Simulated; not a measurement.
# ZnHO radical: geometry optimisation

The task: find the minimum of ZnHO radical nearest to the start.

Computed with an electronic-structure code. Level: UKS PBE-D4/def2-SVP.

## (1) Starting geometry

SMILES `[O][ZnH]`, 3 atoms, charge 0, spin multiplicity 2.

Atoms are counted from 1 here; the program's logs count them from 0.

Bond lengths: O1–Zn2 1.810 Å, Zn2–H3 1.523 Å. Angles: O1–Zn2–H3 180.0°.

Geometry (Å):

```
atom    x (Å)    y (Å)    z (Å)
  O1  -1.3242   0.8928  -0.6236
 Zn2   0.0740  -0.0497   0.0349
  H3   1.2502  -0.8431   0.5887
```

## (2) Relaxation

input.yaml reads:

```yaml
crystal:
  periodic: [false, false, false]
  atoms:
    - { symbol: O, position_ang: [-1.324185, 0.892785, -0.623616] }
    - { symbol: Zn, position_ang: [0.074004, -0.049732, 0.03487] }
    - { symbol: H, position_ang: [1.250182, -0.843053, 0.588746] }
magnetization:
  spin_polarized: true
  initial_magnetization: 1
basis:
  gaussian: { orbitals: def2-SVP }
hamiltonian:
  xc: pbe
  dispersion: d4
output:
  forces: true
relax:
  f_tol: 0.003
  max_steps: 120
```

Run with:

```bash
$ dft run input.yaml --threads 1 --pin off --max-ram 2560MiB --backend cpu --events-out ev --progress --plain --runs-dir out
```

Log:

```text
Warning: RAYON_NUM_THREADS=1 ignored (pool sized by the plan → 1); use --threads N
The last accepted step is kept in <dir> (removed where the run ends without a failure and the disk answers)
Engine: dft, aarch64-unknown-linux-gnu
Functional definition: PBE
  parameter kappa = 0.804
  parameter beta = 0.06672455060314922
  exchange = pbe_x(kappa = kappa, mu = beta*pi^2/3)
  correlation = pbe_c(beta = beta)
559 factors; their error is unknown
mean field evaluation 1: about -50433.7433 eV, gradient 8.2e1 eV
mean field evaluation 2: about -50180.8128 eV, gradient 1.7e2 eV
mean field evaluation 4: about -50458.5628 eV, gradient 2.9e1 eV
mean field evaluation 8: about -50462.2314 eV, gradient 2.1e-1 eV
mean field evaluation 16: about -50462.2071 eV, gradient 4.2e-5 eV
mean field evaluation 32: about -50462.2071 eV, gradient 3.1e-8 eV
mean field evaluation 64: about -50462.2071 eV, gradient 1.2e-2 eV
mean field evaluation 96: about -50462.2071 eV, gradient 2.4e-3 eV
mean field -50462.20710373 eV, -1854.4519065496 hartree, gradient 1.9e-10 eV, S^2 0.752968; 4 other end points of the search recorded, 0 dependent functions left out
the calculation of the forces begins
reference -50462.20714796 eV, -1854.4519081752 hartree; 20, 19 occupied and 30, 31 virtual orbitals, 559 factors
relax step   1: F+E_penalty+E_count = -50462.23378647 eV  Δ(F+E_penalty+E_count) = +0.000e0 eV  max|allowed force component| = 2.752e-2 eV/Å  Δτ_max = 0.0000 Å  (542 SCF iters, accepted)
these checks for a lower state are left out or cut short: starts, cluster_reference, orbital_swaps, neighbouring_geometries, increment
559 factors; their error is unknown
mean field evaluation 128: about -50462.2318 eV, gradient 4.0e-2 eV
mean field -50462.20714692 eV, -1854.4519081369 hartree, gradient 4.6e-11 eV, S^2 0.752973; 0 other end points of the search recorded, 0 dependent functions left out
the calculation of the forces begins
reference -50462.20719115 eV, -1854.4519097623 hartree; 20, 19 occupied and 30, 31 virtual orbitals, 559 factors
relax step   2: F+E_penalty+E_count = -50462.23382122 eV  Δ(F+E_penalty+E_count) = -3.474e-5 eV  max|allowed force component| = 1.537e-2 eV/Å  Δτ_max = 0.0009 Å  (122 SCF iters, accepted)
these checks for a lower state are left out or cut short: starts, cluster_reference, orbital_swaps, neighbouring_geometries, increment
559 factors; their error is unknown
mean field -50462.20716751 eV, -1854.4519088936 hartree, gradient 2.9e-6 eV, S^2 0.752979; 0 other end points of the search recorded, 0 dependent functions left out
the calculation of the forces begins
reference -50462.20721173 eV, -1854.4519105186 hartree; 20, 19 occupied and 30, 31 virtual orbitals, 559 factors
relax step   3: F+E_penalty+E_count = -50462.23383394 eV  Δ(F+E_penalty+E_count) = -1.272e-5 eV  max|allowed force component| = 1.357e-4 eV/Å  Δτ_max = 0.0009 Å  (69 SCF iters, accepted)
559 factors; their error is unknown
mean field evaluation 160: about -50462.2315 eV, gradient 2.1e-1 eV
mean field evaluation 192: about -50462.2072 eV, gradient 8.2e-3 eV
mean field evaluation 224: about -50462.2071 eV, gradient 2.3e-1 eV
mean field evaluation 256: about -50461.2243 eV, gradient 2.1e0 eV
mean field -50462.20716751 eV, -1854.4519088936 hartree, gradient 2.9e-6 eV, S^2 0.752979; 5 other end points of the search recorded, 0 dependent functions left out
the calculation of the forces begins
reference -50462.20721173 eV, -1854.4519105186 hartree; 20, 19 occupied and 30, 31 virtual orbitals, 559 factors
Total energy: -50462.23387816 eV, -1854.4528904916 hartree
Atom 0 at    -1.325513     0.893763    -0.624232 Å, force     0.000040    -0.000041     0.000017 eV/Å
Atom 1 at     0.074065    -0.049949     0.034879 Å, force    -0.000136     0.000124    -0.000060 eV/Å
Atom 2 at     1.251449    -0.843813     0.589353 Å, force     0.000096    -0.000082     0.000043 eV/Å
Dipole moment:     0.261693    -0.176461     0.123240 e Å
```

It took 73 s on 1 thread of Arm Neoverse V1, shared host; peak memory 0.12 GiB.

Relaxation path:

```
step  energy from step 1 (eV)  largest force component (eV/Å)
   1                   0.0000                          0.0275
   2                   0.0000                          0.0154
   3                   0.0000                          0.0001
```

Distances of close pairs at the start and the end, largest changes first:

```
  bond  before (Å)  after (Å)  change (Å)
O1–Zn2       1.810      1.812      +0.002
Zn2–H3       1.523      1.524      +0.001
```

## (3) Outcome

```
             quantity      value
        energy gained  0.0000 eV
root mean square move    0.001 Å
        dipole moment     1.63 D
```

In words: Bond lengths: O1–Zn2 1.812 Å, Zn2–H3 1.524 Å. Angles: O1–Zn2–H3 180.0°. No frequencies were computed here.
